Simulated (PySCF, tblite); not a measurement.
# C₈H₁₀BN: geometry, infrared bands and NMR shifts

What infrared bands and NMR shifts should C₈H₁₀BN (`C#C[C@@H]1CCB(C#N)[C@H]1C`) show?

The runs use tblite 0.8.0 and PySCF 2.14.0, with density-fitted response routines of our own; the level of theory stands in each step. All values are computed, except where a source is named. Atoms are numbered from 0 throughout.

## Step 1: The starting structure

20 atoms, charge 0, multiplicity 1; geometry from: force field or distance geometry start.

Bonds of the start (Å): C0–C1 1.22, C1–C2 1.46, C2–C3 1.49, C3–C4 1.48, C4–B5 1.60, B5–C6 1.55, C6–N7 1.15, B5–C8 1.59, C8–C9 1.54, C8–C2 1.49, C0–H10 1.06, C2–H11 1.12, C3–H12 1.10, C3–H13 1.12, C4–H14 1.09, C4–H15 1.09, C8–H16 1.09, C9–H17 1.10, C9–H18 1.10, C9–H19 1.10.

## Step 2: Relaxing the molecule with GFN2-xTB

What the job is given:

```
{"job": {"kind": "relax", "xc": "GFN2-xTB", "basis": "xTB"}, "charge": 0, "multiplicity": 1}
C      3.048900     1.341600    -0.989500
C      2.045400     0.905200    -0.442800
C      0.877900     0.341000     0.235400
C      1.053400    -1.134400     0.319300
C     -0.129200    -1.843400    -0.226400
B     -1.121200    -0.737400    -0.815700
C     -2.657700    -0.886900    -0.700000
N     -3.800900    -1.000800    -0.591100
C     -0.377700     0.635200    -0.513700
C     -1.335500     1.447900     0.369400
H      3.909600     1.733800    -1.460800
H      0.797500     0.777500     1.267600
H      1.994500    -1.427600    -0.164200
H      1.136300    -1.388200     1.405400
H     -0.676200    -2.328600     0.584800
H      0.090100    -2.553900    -1.027300
H     -0.197400     1.255100    -1.393600
H     -1.758300     0.744600     1.105900
H     -0.802700     2.243900     0.907700
H     -2.101900     1.886300    -0.283300
```

Started as:

```console
$ OMP_NUM_THREADS=1 python probes_run.py task.json out
```

The driver reads the jobs from task.json and runs them one after another.

What it wrote:

```text
step      E/eV     max force
  0    -713.78903    2.718
  1    -713.89262    7.167
  2    -714.04686    2.598
  3    -714.14831    0.781
  4    -714.19026    0.809
  5    -714.21504    2.446
  6    -714.26352    0.672
  7    -714.27695    0.373
  8    -714.29531    0.573
  9    -714.30667    0.624
 10    -714.31854    0.326
 11    -714.32548    0.235
 12    -714.33279    0.361
 13    -714.34206    0.534
 14    -714.35441    0.499
 15    -714.36707    0.283
 16    -714.37793    0.204
 17    -714.38800    0.331
 18    -714.39928    0.381
 19    -714.41144    0.390
 20    -714.42251    0.337
 21    -714.43112    0.238
 22    -714.43802    0.190
 23    -714.44473    0.196
 24    -714.45231    0.232
 25    -714.45973    0.245
 26    -714.46131    1.050
 27    -714.46794    0.541
 28    -714.47300    0.142
 29    -714.47683    0.130
 30    -714.48262    0.159
 31    -714.48584    0.133
 32    -714.48950    0.195
 33    -714.49198    0.104
 34    -714.49417    0.093
 35    -714.49572    0.109
 36    -714.49733    0.119
 37    -714.49855    0.101
 38    -714.49945    0.091
 39    -714.50026    0.076
 40    -714.50122    0.101
 41    -714.50227    0.093
 42    -714.50315    0.066
 43    -714.50381    0.055
 44    -714.50441    0.053
 45    -714.50515    0.065
 46    -714.50608    0.086
 47    -714.50708    0.083
 48    -714.50794    0.080
 49    -714.50864    0.069
 50    -714.50923    0.053
 51    -714.50976    0.054
 52    -714.51025    0.074
 53    -714.51069    0.064
 54    -714.51104    0.042
 55    -714.51132    0.035
 56    -714.51159    0.075
 57    -714.51192    0.104
 58    -714.51230    0.102
 59    -714.51274    0.062
 60    -714.51329    0.058
 61    -714.51403    0.107
 62    -714.51508    0.182
 63    -714.51644    0.215
 64    -714.51781    0.172
 65    -714.51903    0.123
 66    -714.52038    0.110
 67    -714.52242    0.176
 68    -714.52532    0.382
 69    -714.52994    0.407
 70    -714.53446    0.248
 71    -714.53859    0.339
 72    -714.54203    0.193
 73    -714.54720    0.258
 74    -714.55169    0.198
 75    -714.55802    0.256
 76    -714.56248    0.382
 77    -714.56969    0.217
 78    -714.57842    0.190
 79    -714.59026    0.503
 80    -714.59461    0.421
 81    -714.59908    0.234
 82    -714.60216    0.183
 83    -714.60538    0.161
 84    -714.60833    0.110
 85    -714.61116    0.105
 86    -714.61229    0.101
 87    -714.61430    0.094
 88    -714.61591    0.100
 89    -714.61730    0.070
 90    -714.61803    0.069
 91    -714.61871    0.071
 92    -714.61964    0.093
 93    -714.62058    0.080
 94    -714.62137    0.080
 95    -714.62213    0.071
 96    -714.62315    0.079
 97    -714.62448    0.088
 98    -714.62561    0.093
 99    -714.62619    0.057
100    -714.62648    0.051
101    -714.62682    0.053
102    -714.62724    0.052
103    -714.62762    0.048
104    -714.62788    0.034
105    -714.62806    0.037
106    -714.62824    0.038
107    -714.62843    0.042
108    -714.62860    0.041
109    -714.62872    0.020
110    -714.62882    0.027
111    -714.62892    0.031
112    -714.62905    0.037
113    -714.62920    0.023
114    -714.62935    0.030
115    -714.62949    0.036
116    -714.62963    0.036
117    -714.62979    0.035
118    -714.62998    0.037
119    -714.63018    0.040
120    -714.63034    0.048
121    -714.63045    0.038
122    -714.63052    0.031
123    -714.63058    0.020
124    -714.63063    0.018
125    -714.63067    0.029
126    -714.63072    0.020
127    -714.63078    0.022
128    -714.63083    0.014
129    -714.63087    0.014
130    -714.63091    0.023
131    -714.63096    0.019
132    -714.63101    0.018
133    -714.63108    0.021
134    -714.63115    0.025
135    -714.63124    0.030
136    -714.63133    0.026
137    -714.63142    0.026
138    -714.63151    0.021
139    -714.63158    0.023
140    -714.63166    0.024
141    -714.63175    0.022
142    -714.63189    0.027
143    -714.63207    0.033
144    -714.63225    0.031
145    -714.63237    0.023
146    -714.63244    0.017
147    -714.63249    0.011
148    -714.63252    0.012
149    -714.63253    0.006
```

Relaxation path: (not every step is listed)

```tsv
step	energy from step 0 (eV)	largest force (eV/Å)
0	0.0000	2.7183
1	-0.1036	7.1673
2	-0.2578	2.5978
3	-0.3593	0.7814
4	-0.4012	0.8086
5	-0.4260	2.4460
6	-0.4745	0.6725
7	-0.4879	0.3729
8	-0.5063	0.5731
21	-0.6421	0.2378
34	-0.7051	0.0932
47	-0.7180	0.0828
60	-0.7243	0.0576
73	-0.7582	0.2581
86	-0.8233	0.1011
99	-0.8372	0.0570
112	-0.8400	0.0371
125	-0.8416	0.0287
138	-0.8425	0.0211
144	-0.8432	0.0315
145	-0.8433	0.0232
146	-0.8434	0.0173
147	-0.8435	0.0114
148	-0.8435	0.0122
149	-0.8435	0.0063
```

Close pairs (by a distance rule), those that changed most:

```tsv
bond	before (Å)	after (Å)	change (Å)
C2–C8	1.491	1.551	+0.060
C3–C4	1.483	1.537	+0.054
C2–C3	1.488	1.538	+0.050
B5–C6	1.548	1.511	-0.037
C3–H13	1.118	1.090	-0.028
C2–H11	1.124	1.097	-0.027
C0–C1	1.223	1.197	-0.026
C4–B5	1.598	1.573	-0.025
```

The end geometry stands in the next job.

## Step 3: Infrared spectrum with GFN2-xTB

What the job is given:

```
{"job": {"kind": "ir", "xc": "GFN2-xTB", "basis": "xTB"}, "charge": 0, "multiplicity": 1}
C      2.846058     1.732476    -0.452319
C      1.957349     1.019779    -0.085040
C      0.866531     0.158242     0.315326
C      1.128348    -1.321080    -0.015943
C     -0.252948    -1.994730     0.022609
B     -1.256066    -0.859317    -0.401851
C     -2.721680    -1.027836    -0.730210
N     -3.837725    -1.145169    -0.979593
C     -0.460101     0.505776    -0.409823
C     -1.131717     1.761019     0.146307
H      3.632046     2.355592    -0.758976
H      0.711173     0.265605     1.395793
H      1.544135    -1.392685    -1.023361
H      1.840326    -1.771100     0.676050
H     -0.486938    -2.289070     1.051827
H     -0.278409    -2.915377    -0.561529
H     -0.207754     0.707178    -1.462423
H     -1.394956     1.621376     1.193472
H     -0.460848     2.615443     0.072906
H     -2.041973     1.984558    -0.405956
```

What it wrote:

```text
mode    cm-1     km/mol
  1      45.4      4.17
  2      91.6      4.90
  3     110.9      2.23
  4     132.9      1.97
  5     160.9      1.60
  6     210.7      0.21
  7     231.7      2.24
  8     270.5      2.62
  9     330.4      5.55
 10     382.9      0.11
 11     414.6      2.18
 12     441.6      1.57
 13     476.9      0.02
 14     510.4      5.24
 15     542.4     10.41
 16     620.3     18.17
 17     659.0      9.35
 18     668.3     12.82
 19     762.4     67.69
 20     857.3      3.74
 21     922.4      5.99
 22     969.9     15.19
 23     986.1     30.00
 24    1018.4     29.96
 25    1040.5      8.29
 26    1056.7      4.18
 27    1085.1     28.29
 28    1120.3     13.48
 29    1141.9     15.05
 30    1146.2      0.95
 31    1185.1      5.49
 32    1212.3     14.05
 33    1244.1      8.12
 34    1257.7     10.68
 35    1273.0     14.03
 36    1288.8      0.80
 37    1328.3      0.22
 38    1413.2      0.90
 39    1441.2     16.42
 40    1496.2      0.69
 41    1499.2      4.03
 42    1505.7      2.11
 43    2290.5     17.57
 44    2332.7     46.94
 45    2869.0     18.09
 46    2908.7     37.14
 47    2930.0     15.96
 48    2978.7     46.68
 49    2992.5     33.27
 50    3000.5     48.29
 51    3020.0     32.91
 52    3025.7     37.25
 53    3036.0     27.52
 54    3397.4      2.27
```

The strongest bands and the atoms that carry them (share of the mass-weighted mode):

```tsv
cm⁻¹	km/mol	atoms
762	67.7	C4 25 %, H15 18 %, B5 17 %, C8 15 %
2333	46.9	C6 58 %, N7 41 %
2909	37.1	H11 92 %
2979	46.7	H12 78 %
2992	33.3	H15 77 %, H13 13 %
3000	48.3	H13 70 %, H12 13 %, H15 10 %
3020	32.9	H18 58 %, H17 33 %
3026	37.2	H17 53 %, H18 31 %
```

## Step 4: NMR shieldings: PBE0/pcSseg-1

Settings changed since step 3:

```diff
@@ -1,2 +1,2 @@
-{"job": {"kind": "ir", "xc": "GFN2-xTB", "basis": "xTB"}, "charge": 0, "multiplicity": 1}
+{"job": {"kind": "nmr", "xc": "PBE0", "basis": "pcSseg-1"}, "charge": 0, "multiplicity": 1}
 C      2.846058     1.732476    -0.452319
```

Method: GIAO PBE0/pcSseg-1 NMR shielding, non-relativistic, gas phase.

What it wrote:

```text
coarse grid: 17040 points
cycle   1  E = -389.7473809162  dE =  1.342e+00  |g| = 5.193e-01  |ddm| = 4.221e+00
cycle   2  E = -389.6997036268  dE =  4.768e-02  |g| = 7.140e-01  |ddm| = 1.140e+00
cycle   3  E = -389.8052237745  dE = -1.055e-01  |g| = 2.539e-01  |ddm| = 5.689e-01
cycle   4  E = -389.8190113791  dE = -1.379e-02  |g| = 4.933e-02  |ddm| = 1.762e-01
cycle   5  E = -389.8195313809  dE = -5.200e-04  |g| = 1.389e-02  |ddm| = 4.707e-02
cycle   6  E = -389.8195763393  dE = -4.496e-05  |g| = 4.477e-03  |ddm| = 1.656e-02
cycle   7  E = -389.8195800466  dE = -3.707e-06  |g| = 2.426e-03  |ddm| = 4.753e-03
final grid: 165584 points
cycle   8  E = -389.8785077296  dE = -5.250e-05  |g| = 9.239e-03  |ddm| = 5.479e-02
cycle   9  E = -389.8784906091  dE =  1.712e-05  |g| = 1.263e-02  |ddm| = 1.702e-02
cycle  10  E = -389.8785267055  dE = -3.610e-05  |g| = 3.090e-03  |ddm| = 1.029e-02
cycle  11  E = -389.8785290668  dE = -2.361e-06  |g| = 4.675e-04  |ddm| = 2.553e-03
cycle  12  E = -389.8785291139  dE = -4.717e-08  |g| = 1.884e-04  |ddm| = 5.535e-04
cycle  13  E = -389.8785291192  dE = -5.263e-09  |g| = 1.146e-04  |ddm| = 1.845e-04
cycle  14  E = -389.8785291221  dE = -2.881e-09  |g| = 2.107e-05  |ddm| = 7.903e-05
cycle  15  E = -389.8785291222  dE = -9.697e-11  |g| = 4.505e-06  |ddm| = 1.835e-05
converged SCF energy = -389.8785291222

GIAO shielding tensors (ppm)
atom      isotropic    diamagn.    paramagn.     s11        s22        s33       span
  0 C      111.010     258.813    -147.803     40.156     44.512    248.362    208.206
  1 C       94.291     256.743    -162.453     -9.145     -5.582    297.600    306.745
  2 C      144.953     249.033    -104.079    119.766    154.904    160.190     40.424
  3 C      148.072     247.015     -98.944    118.191    152.682    173.342     55.152
  4 C      151.632     254.145    -102.513    135.803    150.838    168.254     32.451
  5 B       18.686     189.511    -170.825    -76.731     22.497    110.291    187.023
  6 C       57.874     260.649    -202.775    -64.750    -56.444    294.816    359.565
  7 N     -136.404     336.915    -473.320   -310.316   -241.684    142.787    453.103
  8 C      131.642     252.903    -121.262    113.317    133.626    147.981     34.664
  9 C      171.313     244.424     -73.111    156.464    170.881    186.595     30.131
 10 H       30.084      34.590      -4.506     24.699     25.058     40.495     15.796
 11 H       29.411      30.827      -1.415     27.035     27.984     33.215      6.179
 12 H       29.846      30.678      -0.832     25.224     29.780     34.534      9.310
 13 H       29.165      29.523      -0.358     24.326     28.031     35.138     10.812
 14 H       30.471      29.432       1.039     25.511     29.012     36.890     11.379
 15 H       29.805      28.472       1.333     24.848     28.651     35.915     11.066
 16 H       30.243      31.725      -1.482     26.561     30.331     33.838      7.277
 17 H       30.955      29.536       1.419     27.314     28.570     36.980      9.665
 18 H       29.917      28.984       0.933     24.590     29.676     35.486     10.896
 19 H       29.929      28.864       1.066     25.097     27.841     36.851     11.754
```

Run time: 54 s. Hardware: 1 thread of Arm Neoverse V1, shared host; peak memory 1.1 GiB.

The references, computed at this level on geometries of the same kind, shield at (ppm): 1H TMS 31.72, 13C TMS 186.9, 15N NH3 267.7, 11B BF3·OEt2 100.1. Their shielding less the atom's gives the shift. The references are single molecules in the gas phase, so shifts against H2O, NH3, PH3, H3PO4 or CFCl3 are not on the usual liquid scales and can be off by tens of ppm. Atoms listed in one row are averaged.

```tsv
atoms	environment	σ (ppm)	δ (ppm)	δ scaled to CDCl3
C6	nitrile carbon	57.9	129.1	124.0
C1	alkyne carbon	94.3	92.6	88.5
C0	terminal alkyne carbon	111.0	75.9	72.2
C8	sp3 CH bonded to B	131.6	55.3	52.0
C2	propargylic sp3 CH	145.0	42.0	39.0
C3	sp3 CH2 in a ring	148.1	38.9	36.0
C4	sp3 CH2 bonded to B	151.6	35.3	32.5
C9	methyl carbon	171.3	15.6	13.3
H13	hydrogen on an sp3 CH2 in a ring	29.16	2.55	2.51
H11	hydrogen on a propargylic sp3 CH	29.41	2.31	2.28
H15	hydrogen on an sp3 CH2 bonded to B	29.80	1.91	1.91
H12	hydrogen on an sp3 CH2 in a ring	29.85	1.87	1.87
H10	hydrogen on a terminal alkyne carbon	30.08	1.63	1.64
H16	hydrogen on an sp3 CH bonded to B	30.24	1.47	1.49
H17, H18, H19	hydrogen on a methyl carbon	30.27	1.45	1.47
H14	hydrogen on an sp3 CH2 bonded to B	30.47	1.25	1.28
B5	boron bonded to 3 C, in a 5-membered ring	18.7	81.4	–
N7	nitrile nitrogen	-136.4	404.1	–
```

The scaled column applies a straight-line fit of computed shieldings to shifts measured in CDCl3 (root-mean-square error 0.16 ppm for H, 1.9 ppm for C).

Charges from the same density, by scheme (e):

```tsv
atoms	Mulliken	IAO	Hirshfeld	ESP fit
C0	-0.42	-0.26	-0.12	-0.34
C1	0.37	-0.03	-0.03	-0.27
C2	-0.31	-0.12	-0.01	0.33
C3	-0.11	-0.24	-0.06	-0.13
C4	-0.48	-0.41	-0.13	-0.35
B5	0.67	0.27	0.22	0.20
C6	-0.09	0.04	0.01	0.21
N7	-0.22	-0.18	-0.18	-0.38
C8	-0.51	-0.23	-0.08	0.17
C9	-0.19	-0.41	-0.12	-0.47
```

Mayer bond orders: C0–C1 2.48, C1–C2 1.04, C2–C3 1.00, C3–C4 1.05, C4–B5 0.99, B5–C6 0.95, C6–N7 2.86, B5–C8 0.95, C8–C9 1.05, C8–C2 0.98.

Ring of atoms C2, C3, C4, B5, C8: NICS(0) 0.2, NICS(1) -3.2, NICS(1)zz -1.5 ppm (means of both faces).

## Step 5: Outcome

```
                                                              quantity                                                value
                             strongest single infrared mode (GFN2-xTB)                                  762 cm⁻¹, 68 km/mol
                                          zero-point energy (GFN2-xTB)                                        99.1 kcal/mol
                                13C shifts against TMS (PBE0/pcSseg-1)  129.1, 92.6, 75.9, 55.3, 42.0, 38.9, 35.3, 15.6 ppm
1H shifts against TMS (PBE0/pcSseg-1, means over atoms taken as alike)   2.55, 2.31, 1.91, 1.87, 1.63, 1.47, 1.45, 1.25 ppm
                           11B shifts against BF3·OEt2 (PBE0/pcSseg-1)                                             81.4 ppm
                                15N shifts against NH3 (PBE0/pcSseg-1)                                            404.1 ppm
```

Relaxing lowered the energy by 0.843 eV in 149 steps; the close pair that moved most is C2–C8, from 1.491 to 1.551 Å. All 54 modes are real, so the xTB geometry is a minimum. The strongest single mode, at 762 cm⁻¹, has its largest shares on C4, H15, B5 and C8 (the list is cut at 4 atoms). GFN2-xTB is a fitted tight-binding method: band positions and strengths are rough. Its intensities can rank the bands wrongly. At PBE0/pcSseg-1: Shielding is most anisotropic at N7 (span 453 ppm, paramagnetic term -473 ppm).
